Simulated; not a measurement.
# BaAg2F6: further runs on a relaxed guess, part 2 of 3

Aim: for this structure of BaAg2F6, see whether it has a gap, which orbitals make up the states near it and how charge is shared, tighten the relaxation and test it by its phonons.

DFT PBE, scalar-relativistic, plane waves, PAW.

**3. A stricter relaxation, on the response runs' mesh and smearing**

Contents of input.yaml:

```yaml
crystal:
  lattice:
    - [6.0864530893, -0.01167489, -0.009243476]
    - [-3.0054564945, 5.3511123579, 0.0417827807]
    - [-3.0447136183, -1.7077794003, 5.0906000886]
  atoms:
    - { symbol: Ba, position: [0.9882686884, 0.4796362989, 0.4797541024] }
    - { symbol: Ag, position: [0.5016561463, 0.2513220122, 0.7501245875] }
    - { symbol: Ag, position: [0.4992024805, 0.7496597338, 0.2514375756] }
    - { symbol: F, position: [0.028923013, 0.0610678466, 0.5709309839] }
    - { symbol: F, position: [0.9719711306, 0.4637100698, 0.8986038176] }
    - { symbol: F, position: [0.60447082, 0.5573188671, 0.0738896567] }
    - { symbol: F, position: [0.5583392044, 0.0447054585, 0.0483997336] }
    - { symbol: F, position: [0.3934994572, 0.9164440393, 0.4535713255] }
    - { symbol: F, position: [0.4536690594, 0.4761356737, 0.4732882175] }
basis:
  ecutwfc: 420
kpoints:
  mp_grid: { grid: [8, 8, 8] }
hamiltonian:
  xc: pbe
scf:
  occupations: { method: fermi_dirac, width: 0.15 }
output:
  forces: true
  stress: true
  eigenvalues: true
relax:
  adjacent_minimum: "off"
  f_tol: 0.001
  max_steps: 60
  cell: { stress_tol: 0.01 }
```

Run with:

```console
dft run input.yaml --threads 4 --pin off --max-ram 8192MiB --backend cpu --events-out ev --progress --plain --runs-dir out
```

What it wrote:

```text
Warning: RAYON_NUM_THREADS=4 ignored (pool sized by the plan → 4); use --threads N
band count auto-derived: 55 (N_el = 90.0; filled up to band 45; 54 by the electrons, moments and atoms)
Engine: dft, aarch64-unknown-linux-gnu
Pseudopotentials: kind: paw
Pseudopotential: Ba, paw, valence charge 10, recommended cutoff 420 eV (normal), Ba.paw
Pseudopotential: Ag, paw, valence charge 19, recommended cutoff 420 eV (normal), Ag.paw
Pseudopotential: F, paw, valence charge 7, recommended cutoff 420 eV (normal), F.paw
Functional definition: PBE
  parameter kappa = 0.804
  parameter beta = 0.06672455060314922
  exchange = pbe_x(kappa = kappa, mu = beta*pi^2/3)
  correlation = pbe_c(beta = beta)
Crystal: 9 atoms, lattice volume = 165.856 Å³
Basis set: ecut = 420 eV, 3229 PW (Γ), exchange–correlation on 90×90×90 points (8 copies of the dense FFT grid, shifted against one another)
Bands: 55, of which v1, the nominal top of the filled ones, is band 45 counted from 1 (44 counted from 0)
Symmetry: 1 space group operations
Space group: P1 (ITA 1), of the structure as read, at distance tolerance 5.5e-5 Å
k-points: 260 of 512 (time reversal used)
Non-local potential: Ba, projectors of the file, l = 0: 3, l = 1: 2, l = 2: 2, l = 3: 2
Non-local potential: Ag, projectors of the file, l = 0: 3, l = 1: 2, l = 2: 2, l = 3: 1
Non-local potential: F, projectors of the file, l = 0: 2, l = 1: 2, l = 2: 1
PAW form: soft (Blöchl's): semilocal exchange-correlation on the pseudo side does not see the compensation charge
PAW one-centre angular grid: Ba, 194 points (default); XC on 64 Gauss nodes
PAW one-centre angular grid: Ag, 590 points (default); XC on 64 Gauss nodes
PAW one-centre angular grid: F, 110 points (default); XC on 64 Gauss nodes
Initial density: superposition of atomic densities (neutral atoms: chi_scale 0, normalization atom), corrected by the library's trained network
Initial wavefunctions: pseudopotential atomic-orbital guess
Functional: x = pbe(κ = 0.804, μ = 0.2195149727645171), c = pbe(β = 0.06672455060314922)
SCF iter   1: F=—  HF=-25982.448615 eV  |F-HF|=—  |Δ(HF+E_count)|=         —  Δρ=2.84e-3  dr2=9.07e-3  ethr=1.77e-3  ⟨swp⟩=6.5  Hψ=58196  notcnv=0  defer=626
preconditioner: auto → LDOS  [metal: Δε(μ)=0.004 eV  Ē_g=13.785 eV  σ=0.150 eV  W_gap=0.01  n_scr=50 (ndim 8)  ℏωp=24.8 eV  f_vac=0.230  D(μ)=2.76/eV (n_scr^D=14)  β→1.0]
SCF iter   2: F=—  HF=-25982.458598 eV  |F-HF|=—  |Δ(HF+E_count)|=   9.98e-3  Δρ=3.70e-3  dr2=1.57e-2  ethr=1.01e-5  ⟨swp⟩=2.0  Hψ=28734  notcnv=0  defer=633
SCF iter   3: F=—  HF=-25982.453548 eV  |F-HF|=—  |Δ(HF+E_count)|=   5.05e-3  Δρ=5.13e-4  dr2=2.47e-4  ethr=1.01e-5  ⟨swp⟩=2.0  Hψ=23079  notcnv=0  defer=633
SCF iter   4: F=—  HF=-25982.453491 eV  |F-HF|=—  |Δ(HF+E_count)|=   5.70e-5  Δρ=2.09e-4  dr2=5.26e-5  ethr=2.74e-7  ⟨swp⟩=2.0  Hψ=25455  notcnv=0  defer=633
SCF iter   5: F=—  HF=-25982.453610 eV  |F-HF|=—  |Δ(HF+E_count)|=   1.19e-4  Δρ=5.56e-5  dr2=3.79e-6  ethr=5.85e-8  ⟨swp⟩=2.0  Hψ=25387  notcnv=0  defer=633
SCF iter   6: F=—  HF=-25982.453610 eV  |F-HF|=—  |Δ(HF+E_count)|=   9.17e-9  Δρ=3.20e-5  dr2=1.63e-6  ethr=4.21e-9  ⟨swp⟩=2.3  Hψ=23210  notcnv=0  defer=633
SCF iter   7: F=—  HF=-25982.453610 eV  |F-HF|=—  |Δ(HF+E_count)|=   1.92e-7  Δρ=1.15e-5  dr2=2.35e-7  ethr=1.81e-9  ⟨swp⟩=2.1  Hψ=20429  notcnv=0  defer=633
SCF iter   8: F=-25982.453610 eV  HF=-25982.453610 eV  |F-HF|=7.58e-9  |Δ(HF+E_count)|=   5.56e-8  Δρ=3.28e-6  dr2=1.69e-8  ethr=1.11e-10  ⟨swp⟩=13.1  Hψ=75185  notcnv=0
SCF 1 converged in 8 iterations: F = -25982.453610 eV  dr2 = 1.69e-8
relax step   1: F+E_penalty+E_count = -25982.45360960 eV  Δ(F+E_penalty+E_count) = +0.000e0 eV  max|allowed force component| = 4.366e-2 eV/Å  Δτ_max = 0.0000 Å  P = +0.137 GPa  Ω = 165.856 Å³  (8 SCF iters, dr2 threshold 1.00e-7 eV, accepted)
Crystal: 9 atoms, lattice volume = 165.979 Å³
Basis set: ecut = 420 eV, 3231 PW (Γ), exchange–correlation on 90×90×90 points (8 copies of the dense FFT grid, shifted against one another)
Initial density: handed on by an earlier stage of this run
Initial wavefunctions: those handed on with the density
iter 1 solved again at ethr=4.96e-7 eV; its pass at ethr=3.10e-3 eV (dr2=4.47e-4 eV) is discarded
SCF iter   1: F=—  HF=-25982.453962 eV  |F-HF|=—  |Δ(HF+E_count)|=         —  Δρ=9.39e-4  dr2=4.62e-4  ethr=4.96e-7  ⟨swp⟩=2.7  Hψ=51675  notcnv=0
preconditioner: auto → LDOS  [metal: Δε(μ)=0.003 eV  Ē_g=13.766 eV  σ=0.150 eV  W_gap=0.01  n_scr=50 (ndim 8)  ℏωp=24.8 eV  f_vac=0.232  D(μ)=2.77/eV (n_scr^D=14)  β→1.0]
SCF iter   2: F=—  HF=-25982.453904 eV  |F-HF|=—  |Δ(HF+E_count)|=   5.75e-5  Δρ=3.50e-4  dr2=1.16e-4  ethr=4.96e-7  ⟨swp⟩=2.0  Hψ=24643  notcnv=0
SCF iter   3: F=—  HF=-25982.453992 eV  |F-HF|=—  |Δ(HF+E_count)|=   8.76e-5  Δρ=7.50e-5  dr2=7.09e-6  ethr=1.29e-7  ⟨swp⟩=2.1  Hψ=25175  notcnv=0
SCF iter   4: F=—  HF=-25982.453990 eV  |F-HF|=—  |Δ(HF+E_count)|=   1.66e-6  Δρ=2.56e-5  dr2=7.43e-7  ethr=7.88e-9  ⟨swp⟩=2.0  Hψ=25136  notcnv=0
SCF iter   5: F=-25982.453990 eV  HF=-25982.453990 eV  |F-HF|=3.48e-8  |Δ(HF+E_count)|=   3.23e-8  Δρ=6.91e-6  dr2=7.69e-8  ethr=1.32e-10  ⟨swp⟩=10.5  Hψ=75276  notcnv=0
SCF 2 converged in 5 iterations: F = -25982.453990 eV  dr2 = 7.69e-8
relax step   2: F+E_penalty+E_count = -25982.45398999 eV  Δ(F+E_penalty+E_count) = -3.804e-4 eV  max|allowed force component| = 3.064e-2 eV/Å  Δτ_max = 0.0056 Å  P = +0.069 GPa  Ω = 165.979 Å³  energy of the carried Pulay correction = -3.536e-4 eV  (5 SCF iters, dr2 threshold 1.19e-7 eV, accepted)
Crystal: 9 atoms, lattice volume = 165.933 Å³
iter 1 solved again at ethr=3.11e-6 eV; its pass at ethr=3.10e-3 eV (dr2=2.80e-3 eV) is discarded
SCF iter   1: F=—  HF=-25982.455396 eV  |F-HF|=—  |Δ(HF+E_count)|=         —  Δρ=2.16e-3  dr2=2.85e-3  ethr=3.11e-6  ⟨swp⟩=2.1  Hψ=52548  notcnv=0
preconditioner: auto → LDOS  [metal: Δε(μ)=0.004 eV  Ē_g=13.768 eV  σ=0.150 eV  W_gap=0.01  n_scr=50 (ndim 8)  ℏωp=24.8 eV  f_vac=0.232  D(μ)=2.85/eV (n_scr^D=14)  β→1.0]
SCF iter   2: F=—  HF=-25982.455177 eV  |F-HF|=—  |Δ(HF+E_count)|=   2.20e-4  Δρ=8.11e-4  dr2=7.11e-4  ethr=3.11e-6  ⟨swp⟩=2.0  Hψ=25523  notcnv=0
SCF iter   3: F=—  HF=-25982.454927 eV  |F-HF|=—  |Δ(HF+E_count)|=   2.50e-4  Δρ=2.14e-4  dr2=6.46e-5  ethr=7.91e-7  ⟨swp⟩=2.1  Hψ=24638  notcnv=0
SCF iter   4: F=—  HF=-25982.454921 eV  |F-HF|=—  |Δ(HF+E_count)|=   5.32e-6  Δρ=8.29e-5  dr2=9.94e-6  ethr=7.18e-8  ⟨swp⟩=2.0  Hψ=25354  notcnv=0
SCF iter   5: F=—  HF=-25982.455050 eV  |F-HF|=—  |Δ(HF+E_count)|=   1.28e-4  Δρ=3.68e-5  dr2=1.84e-6  ethr=1.10e-8  ⟨swp⟩=2.1  Hψ=22016  notcnv=0
SCF iter   6: F=—  HF=-25982.455050 eV  |F-HF|=—  |Δ(HF+E_count)|=   8.74e-8  Δρ=1.50e-5  dr2=3.24e-7  ethr=2.04e-9  ⟨swp⟩=2.6  Hψ=24667  notcnv=0
SCF iter   7: F=-25982.455050 eV  HF=-25982.455050 eV  |F-HF|=2.97e-8  |Δ(HF+E_count)|=   3.29e-8  Δρ=5.85e-6  dr2=5.08e-8  ethr=6.52e-11  ⟨swp⟩=9.4  Hψ=70468  notcnv=0
SCF 3 converged in 7 iterations: F = -25982.455050 eV  dr2 = 5.08e-8
relax step   3: F+E_penalty+E_count = -25982.45504959 eV  Δ(F+E_penalty+E_count) = -1.060e-3 eV  max|allowed force component| = 1.565e-2 eV/Å  Δτ_max = 0.0105 Å  P = -0.005 GPa  Ω = 165.933 Å³  energy of the carried Pulay correction = -2.208e-4 eV  (7 SCF iters, dr2 threshold 5.87e-8 eV, accepted)
[... from here on, the SCF cycles and remarks between the steps are left out ...]
relax step   4: F+E_penalty+E_count = -25982.45794270 eV  Δ(F+E_penalty+E_count) = -2.893e-3 eV  max|allowed force component| = 2.071e-2 eV/Å  Δτ_max = 0.0486 Å  P = +0.002 GPa  Ω = 165.030 Å³  energy of the carried Pulay correction = +2.381e-3 eV  (9 SCF iters, dr2 threshold 1.53e-8 eV, accepted)
relax step   5: F+E_penalty+E_count = -25982.45856082 eV  Δ(F+E_penalty+E_count) = -6.181e-4 eV  max|allowed force component| = 5.430e-3 eV/Å  Δτ_max = 0.0180 Å  P = +0.013 GPa  Ω = 165.124 Å³  energy of the carried Pulay correction = +2.109e-3 eV  (7 SCF iters, dr2 threshold 8.27e-8 eV, accepted)
relax step   6: F+E_penalty+E_count = -25982.45832175 eV  Δ(F+E_penalty+E_count) = +2.391e-4 eV  max|allowed force component| = 9.239e-4 eV/Å  Δτ_max = 0.0040 Å  P = -0.001 GPa  Ω = 165.216 Å³  energy of the carried Pulay correction = +1.844e-3 eV  (8 SCF iters, dr2 threshold 2.80e-9 eV, accepted)
relax step   7: F+E_penalty+E_count = -25982.45682106 eV  Δ(F+E_penalty+E_count) = +1.501e-3 eV  max|allowed force component| = 9.243e-4 eV/Å  Δτ_max = 0.0000 Å  P = -0.022 GPa  Ω = 165.216 Å³  stress off target by 5.76e-2 GPa  SCF on the basis re-selected at this cell (its energy is not comparable with the rows above)  (8 SCF iters)
relax step   8: F+E_penalty+E_count = -25982.45741702 eV  Δ(F+E_penalty+E_count) = -5.960e-4 eV  max|allowed force component| = 1.313e-3 eV/Å  Δτ_max = 0.0050 Å  P = -0.004 GPa  Ω = 165.042 Å³  energy of the carried Pulay correction = +5.094e-4 eV  (8 SCF iters, dr2 threshold 8.31e-9 eV, accepted)
relax step   9: F+E_penalty+E_count = -25982.45751447 eV  Δ(F+E_penalty+E_count) = -9.745e-5 eV  max|allowed force component| = 3.722e-4 eV/Å  Δτ_max = 0.0019 Å  P = -0.001 GPa  Ω = 165.010 Å³  energy of the carried Pulay correction = +6.010e-4 eV  (8 SCF iters, dr2 threshold 3.83e-10 eV, accepted)
relax step  10: F+E_penalty+E_count = -25982.45690501 eV  Δ(F+E_penalty+E_count) = +6.095e-4 eV  max|allowed force component| = 3.799e-4 eV/Å  Δτ_max = 0.0000 Å  P = -0.005 GPa  Ω = 165.010 Å³  stress off target by 2.08e-2 GPa  SCF on the basis re-selected at this cell (its energy is not comparable with the rows above)  (7 SCF iters)
relax step  11: F+E_penalty+E_count = -25982.45708258 eV  Δ(F+E_penalty+E_count) = -1.776e-4 eV  max|allowed force component| = 1.858e-4 eV/Å  Δτ_max = 0.0023 Å  P = -0.000 GPa  Ω = 164.955 Å³  energy of the carried Pulay correction = +1.632e-4 eV  (8 SCF iters, dr2 threshold 1.08e-9 eV, accepted)
relax step  12: F+E_penalty+E_count = -25982.45712631 eV  Δ(F+E_penalty+E_count) = -4.373e-5 eV  max|allowed force component| = 1.203e-3 eV/Å  Δτ_max = 0.0010 Å  P = -0.001 GPa  Ω = 164.940 Å³  energy of the carried Pulay correction = +2.062e-4 eV  (9 SCF iters, accepted)
relax step  13: F+E_penalty+E_count = -25982.45712967 eV  Δ(F+E_penalty+E_count) = -3.358e-6 eV  max|allowed force component| = 7.918e-5 eV/Å  Δτ_max = 0.0004 Å  P = +0.000 GPa  Ω = 164.939 Å³  energy of the carried Pulay correction = +2.092e-4 eV  (6 SCF iters, dr2 threshold 9.04e-11 eV, accepted)
iter 1 solved again at ethr=1.63e-6 eV; its pass at ethr=3.10e-3 eV (dr2=1.47e-3 eV) is discarded
SCF iter   1: F=—  HF=-25982.456762 eV  |F-HF|=—  |Δ(HF+E_count)|=         —  Δρ=1.57e-5  dr2=2.25e-8  ethr=1.63e-6  ⟨swp⟩=3.1  Hψ=99341  notcnv=0
eigensolver tolerance schedule: the retry pair's looser diagonalisation over-reported the residual by 65264.28 of it (diagonalisation noise at an unbounded share of the residual, at the tolerance the schedule requests for it); recorded, not acted on — ethr = c·dr2/N_el stays at c = 1.0e-1
SCF iter   2: F=—  HF=-25982.456915 eV  |F-HF|=—  |Δ(HF+E_count)|=   1.52e-4  Δρ=1.69e-6  dr2=2.11e-9  ethr=2.50e-11  ⟨swp⟩=3.9  Hψ=40936  notcnv=0
SCF iter   3: F=—  HF=-25982.456915 eV  |F-HF|=—  |Δ(HF+E_count)|=  7.42e-10  Δρ=7.70e-7  dr2=5.57e-10  ethr=2.35e-12  ⟨swp⟩=2.0  Hψ=24846  notcnv=0
SCF iter   4: F=—  HF=-25982.456915 eV  |F-HF|=—  |Δ(HF+E_count)|=  1.96e-10  Δρ=2.52e-7  dr2=7.09e-11  ethr=1.00e-12  ⟨swp⟩=2.1  Hψ=23178  notcnv=0
SCF iter   5: F=—  HF=-25982.456915 eV  |F-HF|=—  |Δ(HF+E_count)|=  1.09e-11  Δρ=8.95e-8  dr2=1.17e-11  ethr=1.00e-12  ⟨swp⟩=1.0  Hψ=14300  notcnv=0
SCF iter   6: F=-25982.456915 eV  HF=-25982.456915 eV  |F-HF|=0.00e0  |Δ(HF+E_count)|=  3.64e-12  Δρ=4.34e-8  dr2=2.79e-12  ethr=1.00e-12  ⟨swp⟩=10.7  Hψ=79116  notcnv=0
SCF 14 converged in 6 iterations: F = -25982.456915 eV  dr2 = 2.79e-12
relax step  14: F+E_penalty+E_count = -25982.45691462 eV  Δ(F+E_penalty+E_count) = +2.150e-4 eV  max|allowed force component| = 8.544e-5 eV/Å  Δτ_max = 0.0000 Å  P = -0.001 GPa  Ω = 164.939 Å³  stress off target by 7.53e-3 GPa  SCF on the basis re-selected at this cell (its energy is not comparable with the rows above)  (6 SCF iters)
basis re-selected at this cell: Δ(F+E_penalty+E_count) = +2.150e-4 eV, ΔP = -0.001 GPa vs the last step (what re-selecting the basis moved, of the pressure what is left beyond the Pulay correction that the steps carried, after the strain that the cell walked since its last selection, with what the two solves' SCF thresholds leave and, on support functions, any second-order correction that the steps lacked; it is no measure of the basis error at this ecutwfc). This SCF's stress stands 7.53e-3 GPa from its target on what of the cell is left free (relax.cell.stress_tol is 1.00e-2 GPa) and its largest allowed force component is 8.54e-5 eV/Å (relax.f_tol is 1.00e-3 eV/Å): within both
SCF converged after 6 iterations
Free energy (F): -25982.456915 eV
Harris-Foulkes:  -25982.456915 eV  (|F-HF|=0.00e0)
Internal energy: -25982.232157 eV  (E = F + TS)
E sigma→0 (E₀):  -25982.344536 eV
Entropy (-TS):   -0.224758 eV (-24.973 meV/atom)
Fermi energy:    4.282455 eV
--- Per-component energies (eV) ---
  E_band       = -1162.868142
  E_kinetic    = 2448.562943
  E_local      = -11974.684945  (includes V_loc(G=0)·N_el)
  E_nonlocal   = 662.947252
  E_hartree    = 5081.710966
  E_xc         = -1011.560398
  E_vxc        = -1211.942330  (∫ρ·V_xc dr)
  E_paw        = -14230.890216  (= ΣΔE_a)
  E_vpaw       = -1251.185892  (= ΣTr[D̂ρ^β])
  E_aug_tail   = 0.012875  (compensation charges beyond the density's cutoff)
  E_ewald      = -6958.330633
  E_smearing   = -0.224758  (= −TS)
  E_closure    = 0.000000  (closes the sum)
  Σ components = -25982.456915   (vs F -25982.456915, Δ=0.00e0)
--- Forces (eV/Å), atoms counted from 1 ---
  atom   1  Ba     0.00003219     0.00003584     0.00000094
  atom   2  Ag    -0.00001756     0.00000610    -0.00003469
  atom   3  Ag    -0.00004303     0.00003034     0.00000173
  atom   4  F      0.00000133     0.00002957     0.00001554
  atom   5  F      0.00003028     0.00003131    -0.00004387
  atom   6  F      0.00007210    -0.00008546    -0.00000284
  atom   7  F      0.00003230    -0.00000535    -0.00000847
  atom   8  F     -0.00006766     0.00003110     0.00003562
  atom   9  F     -0.00003958    -0.00007359     0.00003626
  max |Σ_I F_I| component: 3.54e-7 eV/Å
--- Stress (GPa, compression-positive) ---
        0.001398      -0.001146      -0.000784
       -0.001146       0.000695      -0.005471
       -0.000784      -0.005471      -0.003620
  P = ⅓ Tr σ = -0.0005 GPa (-0.005 kbar)
--- Band table (eV; the first three rows and the last of 260) ---
  k-point 0: bands = ["-86.2626", "-86.2561", "-49.8528", "-49.8525", "-49.7850", "-49.7537", "-49.6139", "-49.6020", "-21.3190", "-17.5281", "-17.3774", "-17.3225", "-17.3127", "-17.2719", "-17.2328", "-6.5743", "-6.5542", "-6.5150", "-1.3754", "-1.2014", "-1.0987", "0.0158", "0.0785", "0.1089", "0.1876", "0.3028", "0.3112", "1.1338", "1.2380", "1.3715", "1.4273", "1.4770", "1.5989", "1.6629", "1.8300", "1.8398", "1.9441", "2.0517", "2.0929", "2.1258", "2.3381", "2.9100", "2.9479", "3.1042", "4.7726", "4.9105", "7.6228", "10.5142", "10.5453", "10.5665", "10.7720", "11.2047", "12.9092", "13.5501", "14.0598"]
  k-point 1: bands = ["-86.2626", "-86.2561", "-49.8528", "-49.8525", "-49.7850", "-49.7537", "-49.6139", "-49.6020", "-21.3178", "-17.5256", "-17.3848", "-17.3242", "-17.3105", "-17.2709", "-17.2336", "-6.5686", "-6.5395", "-6.5029", "-1.3350", "-1.1685", "-1.0614", "-0.0088", "0.0758", "0.0976", "0.1545", "0.2125", "0.2320", "1.1003", "1.1226", "1.2994", "1.3696", "1.4770", "1.5702", "1.7341", "1.7686", "1.8506", "2.0044", "2.0931", "2.1575", "2.2881", "2.4543", "2.8844", "2.9328", "3.0993", "4.6954", "4.8274", "7.7946", "10.5318", "10.5869", "10.6514", "10.8443", "11.2545", "12.9041", "13.4139", "14.0846"]
  k-point 2: bands = ["-86.2626", "-86.2561", "-49.8528", "-49.8525", "-49.7851", "-49.7537", "-49.6139", "-49.6020", "-21.3149", "-17.5169", "-17.4055", "-17.3288", "-17.3063", "-17.2680", "-17.2347", "-6.5546", "-6.5148", "-6.4622", "-1.2182", "-1.0733", "-0.9574", "-0.1924", "-0.0548", "-0.0243", "0.1105", "0.1750", "0.2264", "0.8589", "0.9686", "1.0785", "1.3343", "1.4692", "1.5202", "1.7733", "1.8136", "1.9803", "2.0127", "2.2255", "2.2656", "2.5451", "2.6930", "2.8112", "2.9615", "3.1326", "4.4789", "4.5942", "8.2622", "10.4950", "10.6519", "10.8270", "11.1106", "11.4260", "12.7770", "13.2218", "13.7134"]
  k-point 259: bands = ["-86.2626", "-86.2561", "-49.8528", "-49.8525", "-49.7851", "-49.7537", "-49.6139", "-49.6020", "-21.3069", "-17.5371", "-17.4034", "-17.3423", "-17.3048", "-17.2729", "-17.2268", "-6.4801", "-6.4342", "-6.4047", "-1.4051", "-1.1981", "-1.1576", "-0.2299", "0.0923", "0.1368", "0.3938", "0.4797", "0.5841", "0.6821", "0.8154", "1.0685", "1.1674", "1.3473", "1.5314", "1.5565", "1.6143", "1.6956", "1.9863", "2.1215", "2.4072", "2.6171", "2.6825", "2.7520", "2.9042", "3.1528", "3.7449", "4.8899", "10.0810", "10.4898", "10.5166", "11.7378", "11.8851", "11.9231", "12.2165", "12.7654", "13.2041"]
--- Relaxed structure (11 steps of the walk, 11 accepted, 3 SCFs on fresh bases) ---
  F+E_penalty+E_count = -25982.45691462 eV   max|allowed force component| = 8.544e-5 eV/Å   (the final SCF, on the basis selected at the relaxed cell)
  cell:  # Å, volume = 164.9388 Å³
    - [6.071522497433011, -0.019537062494945055, -0.018768199760198223]
    - [-3.0050880259901, 5.366079492854756, 0.005435003581344647]
    - [-3.043091515477098, -1.7463684613855612, 5.082345919213251]
  atoms:
    - { symbol: Ba, position: [0.9919280833995472, 0.4815944307391514, 0.4814386232918774] }
    - { symbol: Ag, position: [0.5013584159155119, 0.2507935941406753, 0.750220736135592] }
    - { symbol: Ag, position: [0.4993107950583301, 0.7498547918630372, 0.25079133046888724] }
    - { symbol: F, position: [0.018243036705304916, 0.053390277723868645, 0.5645020664774606] }
    - { symbol: F, position: [0.9822707028619084, 0.47075531822851246, 0.9042243084516218] }
    - { symbol: F, position: [0.6022436906048028, 0.5499902344201122, 0.06943324637701875] }
    - { symbol: F, position: [0.5590187729055512, 0.043826833060553086, 0.04584970994283705] }
    - { symbol: F, position: [0.39602853905025015, 0.9230855025184809, 0.4583759199497547] }
    - { symbol: F, position: [0.44959796329879353, 0.47670901720560893, 0.4751640592049522] }
```

Run time: 16 min. Hardware: 4 threads of Arm Neoverse V2, shared host; peak memory 1.9 GiB.

The steps of the relaxation:

| step | E - E(step 1) (eV/cell) | largest force component (eV/Å) | pressure (GPa) | volume (Å³) |
| --- | --- | --- | --- | --- |
| 1 | 0.0000 | 0.0437 | 0.14 | 165.86 |
| 2 | -0.0004 | 0.0306 | 0.07 | 165.98 |
| 3 | -0.0014 | 0.0156 | -0.01 | 165.93 |
| 4 | -0.0043 | 0.0207 | 0.00 | 165.03 |
| 5 | -0.0050 | 0.0054 | 0.01 | 165.12 |
| 6 | -0.0047 | 0.0009 | 0.00 | 165.22 |
| 7 | -0.0032 | 0.0009 | -0.02 | 165.22 |
| 8 | -0.0038 | 0.0013 | 0.00 | 165.04 |
| 9 | -0.0039 | 0.0004 | 0.00 | 165.01 |
| 10 | -0.0033 | 0.0004 | 0.00 | 165.01 |
| 11 | -0.0035 | 0.0002 | 0.00 | 164.95 |
| 12 | -0.0035 | 0.0012 | 0.00 | 164.94 |
| 13 | -0.0035 | 0.0001 | 0.00 | 164.94 |
| 14 | -0.0033 | 0.0001 | 0.00 | 164.94 |

Step 1 is the start. Steps 7, 10, 14 each repeat the geometry before them on a plane-wave basis chosen anew, so the energy can jump there without any move.

|  | before | after | change |
| --- | --- | --- | --- |
| a (Å) | 6.086 | 6.072 | -0.2 % |
| b (Å) | 6.138 | 6.150 | +0.2 % |
| c (Å) | 6.173 | 6.176 | +0.1 % |
| α (°) | 89.66 | 90.30 | +0.7 % |
| β (°) | 119.60 | 119.63 | 0.0 % |
| volume (Å³/atom) | 18.43 | 18.33 | -0.6 % |
| shortest distance (Å) | 2.106 | 2.134 | +1.3 % |
| space group (0.01 Å) | P1 | P1 | same |

(Part 2 of 3 ends here.)
